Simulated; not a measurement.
Predict the output of the script below (Python API).

The script, `freq_agh.py`:
```python
'''Vibrations and zero-point energy of AgH(+).'''

import dft as az
import numpy as np

params = {
    'basis_set': 'def2-SVP',
    'method': 'MP2',
    'charge': 1,
}


def main() -> None:
    geometry_ang = [
        ('Ag', (0.0, 0.0, 0.0)),
        ('H', (0.0, 0.0, 1.755)),
    ]
    system = az.Crystal.molecule()
    for symbol, xyz in geometry_ang:
        system = system.atom(symbol, xyz)

    calculation = (
        system.calculation()
        .basis(gaussian=params['basis_set'])
        .correlation(params['method'], electrons='valence')
        .charge(params['charge'])
        .spin('collinear', total=1)
        .accuracy('medium')
    )
    symbols = [site.symbol for site in system.cartesian_sites]
    start = np.array([site.position_ang for site in system.cartesian_sites], dtype=float)
    summary = calculation.relax(force_tolerance=0.003).run().report
    end = np.array(summary['positions_ang'])

    print('final positions (A) and the move of each atom')
    for symbol, xyz, old in zip(symbols, end, start):
        print(f'{symbol:2s} {xyz[0]:10.5f} {xyz[1]:10.5f} {xyz[2]:10.5f}   {np.linalg.norm(xyz - old):7.4f}')

    # frequencies need a stationary point, so they are taken at the relaxed geometry
    minimum = az.Crystal.molecule()
    for symbol, place in zip(symbols, end):
        minimum = minimum.atom(symbol, place.tolist())
    vibrating = (
        minimum.calculation()
        .basis(gaussian=params['basis_set'])
        .correlation(params['method'], electrons='valence')
        .charge(params['charge'])
        .spin('collinear', total=1)
        .accuracy('medium')
        .phonons(temperatures=(298.15, 498.15, 100))
    )
    vib = vibrating.run().report['vibrations']
    sums = vib['harmonic_sums']
    modes = [m['omega_inv_cm'] for m in sums['modes_at_gamma'] if m['rigid_motion'] == 'no']
    print('frequencies (1/cm):', ' '.join(f'{w:.0f}' for w in modes))
    print('imaginary modes:', sum(w < 0 for w in modes), ' zero-point energy:', round(sums['zero_point_energy_ev'], 4), 'eV')


if __name__ == '__main__':
    main()
```

Running `python freq_agh.py` prints:
```text
final positions (A) and the move of each atom
Ag   -0.00000    0.00000   -0.03105    0.0310
H     0.00000   -0.00000    1.78605    0.0310
frequencies (1/cm): 572
imaginary modes: 0  zero-point energy: 0.0355 eV
```

Caveats:
- The settings weren't tested for convergence.
- The frequencies are harmonic and unscaled, in a modest basis. 
- def2 sets replace the cores of elements past krypton by effective core potentials.
- The species is open-shell (spin multiplicity 2).
- It ran for 6.7 s on 1 thread of Arm Neoverse V2 (shared host), peak memory 0.17 GiB.
